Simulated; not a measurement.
# RPA@PBE0/cc-pVDZ run of SiCNCl2F (SMILES N#C[Si](F)(Cl)Cl)

What is the vertical ionisation energy of SiCNCl2F at RPA@PBE0/cc-pVDZ? 

The calculation is run with an electronic-structure code.

136 further runs of the same task are left out: 6 that didn't finish, 130 set aside as unsound or not needed. Runs told in other sessions of the task aren't counted.

### 1 The structure to begin with

The species is SiCNCl2F (6 atoms), meant as a singlet with charge 0. SMILES: `N#C[Si](F)(Cl)Cl`. The shape is that of a PBE0-D4/def2-TZVP optimisation.

Bond lengths: N1–C2 1.151 Å, C2–Si3 1.830 Å, Si3–F4 1.572 Å, Si3–Cl5 2.006 Å, Si3–Cl6 2.006 Å. Angles: N1–C2–Si3 179.1°, C2–Si3–F4 107.4°, C2–Si3–Cl5 109.0°, C2–Si3–Cl6 109.0°, F4–Si3–Cl5 109.6°, F4–Si3–Cl6 109.6°, Cl5–Si3–Cl6 112.0°.

### 2 A single-point energy at RPA@PBE0/cc-pVDZ

job.yaml reads:

```yaml
crystal:
  periodic: [false, false, false]
  atoms:
    - symbol: N
      position_ang: [1.752600, -1.361000, 1.114200]
    - symbol: C
      position_ang: [0.923100, -0.763300, 0.585900]
    - symbol: Si
      position_ang: [-0.381900, 0.210300, -0.249400]
    - symbol: F
      position_ang: [-1.471500, -0.801900, -0.758800]
    - symbol: Cl
      position_ang: [0.422900, 1.177100, -1.812500]
    - symbol: Cl
      position_ang: [-1.203100, 1.474700, 1.074300]
basis:
  gaussian:
    orbitals: cc-pVDZ
magnetization:
  spin_polarized: false
hamiltonian:
  xc: pbe0
correlation:
  method: rpa
  frozen_orbitals: {C: 1, Cl: 5, F: 1, "N": 1, Si: 5}
accuracy: high
```

On the command line:

```bash
$ dft run job.yaml --threads 1 --pin off --max-ram 3480MiB --events-out events.jsonl --progress --plain --runs-dir runs
```

The log of the run:

```text
Warning: RAYON_NUM_THREADS=1 ignored (pool sized by the plan → 1); use --threads N
Functional definition: PBE0
  name "PBE0"
  parameter a = 0.25
  parameter kappa = 0.804
  parameter beta = 0.06672455060314922
  exchange = (1 - a)*pbe_x(kappa = kappa, mu = beta*pi^2/3) + a*exact_x
  correlation = pbe_c(beta = beta)
2106 factors; integrals over basis functions are off by at most 3.2e-9 eV
mean field evaluation 1: about -38149.7267 eV, gradient 4.3e1 eV
mean field evaluation 2: about -38149.9765 eV, gradient 4.3e1 eV
mean field evaluation 4: about -38153.1753 eV, gradient 1.7e1 eV
mean field evaluation 8: about -38153.7917 eV, gradient 2.8e-1 eV
mean field evaluation 16: about -38153.7918 eV, gradient 3.2e-5 eV
mean field -38153.79182016 eV, -1402.1259878219 hartree, gradient 9.7e-9 eV, S^2 0.000000; 0 other end points of the search recorded, 0 dependent functions left out
18 core orbitals not correlated: weight in the atoms' cores, before any rotation towards them, 1.000 or more for the frozen orbitals, at most 0.000 for the correlated occupied ones
reference -38091.55281642 eV, -1399.8387466216 hartree; 17, 17 occupied and 61, 61 virtual orbitals, 2106 factors
Total energy: -38121.77417174 eV, -1400.9493609448 hartree
```


### 3 The doublet cation, same level

molecule.yaml reads:

```yaml
crystal:
  periodic: [false, false, false]
  atoms:
    - {symbol: N, position_ang: [1.752600, -1.361000, 1.114200]}
    - {symbol: C, position_ang: [0.923100, -0.763300, 0.585900]}
    - {symbol: Si, position_ang: [-0.381900, 0.210300, -0.249400]}
    - {symbol: F, position_ang: [-1.471500, -0.801900, -0.758800]}
    - {symbol: Cl, position_ang: [0.422900, 1.177100, -1.812500]}
    - {symbol: Cl, position_ang: [-1.203100, 1.474700, 1.074300]}
basis:
  gaussian: {orbitals: cc-pVDZ}
total_charge: 1
magnetization: {spin_polarized: true, initial_magnetization: 1}
hamiltonian: {xc: {name: PBE0}}
correlation: {method: rpa, frozen_orbitals: {C: 1, Cl: 5, F: 1, "N": 1, Si: 5}}
accuracy: high
```

On the command line:

```bash
$ dft run molecule.yaml --threads 1 --pin off --max-ram 3480MiB --events-out events.jsonl --progress --plain --runs-dir runs
```

The log of the run (excerpt; [...] marks lines left out):

```text
Warning: RAYON_NUM_THREADS=1 ignored (pool sized by the plan → 1); use --threads N
[... 2 set-up lines as earlier in the session ...]
[...]
2106 factors; integrals over basis functions are off by at most 3.2e-9 eV
[...]
mean field -38141.56750041 eV, -1401.6767523569 hartree, gradient 8.5e-8 eV, S^2 0.758338; 8 other end points of the search recorded, 0 dependent functions left out
18 core orbitals not correlated: weight in the atoms' cores, before any rotation towards them, 1.000 or more for the frozen orbitals, at most 0.000 for the correlated occupied ones
reference -38078.68731908 eV, -1399.3659483148 hartree; 17, 16 occupied and 61, 62 virtual orbitals, 2106 factors
Total energy: -38109.72806584 eV, -1400.5066747182 hartree
```


### 4 What came out

Level: RPA@PBE0/cc-pVDZ, 18 core orbitals frozen.

```
                                          quantity           value
                    singlet SiCNCl2F: total energy  -1400.94936 Eh
singlet SiCNCl2F: RPA correlation energy (valence)     -1110.6 mEh
                      doublet cation: total energy  -1400.50667 Eh
  doublet cation: RPA correlation energy (valence)     -1140.7 mEh
 doublet cation: ⟨S²⟩ of the reference determinant           0.758
vertical ionisation energy (to the doublet cation)       12.046 eV
```

In words: Removing an electron at fixed nuclei costs 12.05 eV (1162 kJ/mol).

Run times: of two timed runs behind this (inputs of 6 atoms), the shorter took 22 s of wall time and the longer 1.9 min, on one thread of Arm Neoverse V1. The hosts were shared, and the program was a development build.
